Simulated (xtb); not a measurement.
# C3H4BF (SMILES FBC1C=C1): GFN2-xTB

We compute a structure relaxation of C3H4BF. 

The calculation is run with xtb 6.7.1.

2 further runs of the same task are left out: 2 set aside as unsound or not needed.

## 1. Starting point

C3H4BF has 9 atoms, charge 0, and is taken as a singlet. SMILES: `FBC1C=C1`. All atoms were displaced at random from a relaxed shape. The run starts from this shape.

Bond lengths: F1–B2 1.259 Å, B2–C3 1.515 Å, C3–C4 1.416 Å, C3–C5 1.544 Å, C4–C5 1.247 Å, B2–H6 1.169 Å, C3–H7 1.061 Å, C4–H8 1.118 Å, C5–H9 1.125 Å. Some angles: F1–B2–C3 124.8°, B2–C3–C4 116.8°, B2–C3–C5 114.0°, C4–C3–C5 49.6°, C3–C4–C5 70.5°, C3–C5–C4 59.8°, F1–B2–H6 110.8°, C3–B2–H6 123.6°, B2–C3–H7 120.5°, C4–C3–H7 121.3°.

## 2. A structure relaxation at GFN2-xTB

xcontrol

```
$opt
   hessian=lindh
$end
```

start.xyz

```xyz
9

F     -1.25892     1.28309    -1.02366
B     -0.03344     1.00722    -0.94643
C      0.55159    -0.10289    -0.09807
C     -0.32992    -1.13989     0.29094
C     -0.19446    -0.33465     1.23337
H      0.57721     1.59586    -1.75159
H      1.60305    -0.20532     0.00532
H     -0.68723    -2.16179     0.00982
H     -0.36801     0.23464     2.18815
```

The run is started by

```
xtb start.xyz --gfn 2 -o tight -I xcontrol | tee start.out
```

The program printed:

```text
* xtb version 6.7.1
[...]
          :  # basis functions                  24          :
[...]
          :  # electrons                        26          :
[...]
          :  Hamiltonian                  GFN2-xTB          :
[...]
          :  net charge                          0          :
          :  unpaired electrons                  0          :
[...]
   *** convergence criteria satisfied after 12 iterations ***
[...]
   *** GEOMETRY OPTIMIZATION CONVERGED AFTER 11 ITERATIONS ***
[...]
   *** convergence criteria satisfied after 3 iterations ***
[...]
         ::                     SUMMARY                     ::
         :::::::::::::::::::::::::::::::::::::::::::::::::::::
         :: total energy             -14.366706679138 Eh    ::
         :: gradient norm              0.000179804833 Eh/a0 ::
         :: HOMO-LUMO gap              4.129833970684 eV    ::
         ::.................................................::
         :: SCC energy               -14.558493048740 Eh    ::
         :: -> isotropic ES            0.035667024208 Eh    ::
         :: -> anisotropic ES          0.000804547594 Eh    ::
         :: -> anisotropic XC          0.005701192987 Eh    ::
         :: -> dispersion             -0.004047092683 Eh    ::
         :: repulsion energy           0.191786369603 Eh    ::
         :: add. restraining           0.000000000000 Eh    ::
         :: total charge              -0.000000000000 e     ::
         :::::::::::::::::::::::::::::::::::::::::::::::::::::
[...]
        13        2.0000           -0.3892578             -10.5922 (HOMO)
        14                         -0.2374892              -6.4624 (LUMO)
[...]
     #   Z          covCN         q      C6AA      α(0)
     1   9 F        0.722    -0.274    12.042     4.098
     2   5 B        2.563     0.359    17.046     7.065
     3   6 C        3.776    -0.108    22.583     6.771
     4   6 C        2.883    -0.018    28.453     8.745
     5   6 C        2.883    -0.018    28.454     8.745
     6   1 H        0.937    -0.089     5.181     3.559
     7   1 H        0.924     0.011     2.878     2.653
     8   1 H        0.927     0.068     2.103     2.268
     9   1 H        0.927     0.068     2.103     2.268
[...]
     #   Z sym  total        # sym  WBO       # sym  WBO       # sym  WBO
 ---------------------------------------------------------------------------
     1   9 F    1.162 --     2 B    1.096
     2   5 B    3.265 --     3 C    1.109     1 F    1.096     6 H    0.961
     3   6 C    3.886 --     2 B    1.109     7 H    0.976     4 C    0.870
                             5 C    0.870
     4   6 C    3.953 --     5 C    2.048     8 H    0.964     3 C    0.870
     5   6 C    3.953 --     4 C    2.048     9 H    0.964     3 C    0.870
     6   1 H    0.992 --     2 B    0.961
     7   1 H    1.000 --     3 C    0.976
     8   1 H    0.995 --     4 C    0.964
     9   1 H    0.995 --     5 C    0.964
 ---------------------------------------------------------------------------
[...]
molecular dipole:
                 x           y           z       tot (Debye)
 q only:        0.369      -0.442       0.392
   full:        0.294      -0.511       0.475       1.926
molecular quadrupole (traceless):
[...]
          | TOTAL ENERGY              -14.366706679138 Eh   |
          | GRADIENT NORM               0.000179804833 Eh/α |
          | HOMO-LUMO GAP               4.129833970684 eV   |
           -------------------------------------------------
[...]
```

Standard error:

```text
normal termination of xtb
```

It took 0.15 s on 1 thread of Intel Xeon at 2.50GHz (Skylake/Cascade Lake), shared host.

The path in brief:

```tsv
step	energy from the first frame kept (eV)
0	0.0000
1	-0.5577
2	-0.6208
3	-0.6577
4	-0.6687
5	-0.6749
6	-0.6761
7	-0.6766
8	-0.6767
9	-0.6767
10	-0.6767
```

After the run. Bond lengths: F1–B2 1.325 Å, B2–C3 1.541 Å, C3–C4 1.535 Å, C3–C5 1.535 Å, C4–C5 1.285 Å, B2–H6 1.175 Å, C3–H7 1.090 Å, C4–H8 1.060 Å, C5–H9 1.060 Å. Some angles: F1–B2–C3 118.8°, B2–C3–C4 120.5°, B2–C3–C5 120.4°, C4–C3–C5 49.5°, C3–C4–C5 65.3°, C3–C5–C4 65.3°, F1–B2–H6 116.3°, C3–B2–H6 124.9°, B2–C3–H7 118.0°, C4–C3–H7 115.3°.

## 3. Results

At GFN2-xTB:

| quantity | value |
| --- | --- |
| total energy at the end | -14.36671 Eh |
| dipole moment | 1.93 D |
| HOMO energy | -10.59 eV |
| LUMO energy | -6.46 eV |
| HOMO–LUMO gap | 4.13 eV |
| dispersion energy | -10.63 kJ/mol |
| mean polarisability (D4 model) | 46.2 bohr³ |

In words: At the final geometry: Bond lengths: F1–B2 1.325 Å, B2–C3 1.541 Å, C3–C4 1.535 Å, C3–C5 1.535 Å, C4–C5 1.285 Å, B2–H6 1.175 Å, C3–H7 1.090 Å, C4–H8 1.060 Å, C5–H9 1.060 Å. Some angles: F1–B2–C3 118.8°, B2–C3–C4 120.5°, B2–C3–C5 120.4°, C4–C3–C5 49.5°, C3–C4–C5 65.3°, C3–C5–C4 65.3°, F1–B2–H6 116.3°, C3–B2–H6 124.9°, B2–C3–H7 118.0°, C4–C3–H7 115.3°. The optimisation took 11 steps and changed the energy by -0.677 eV.
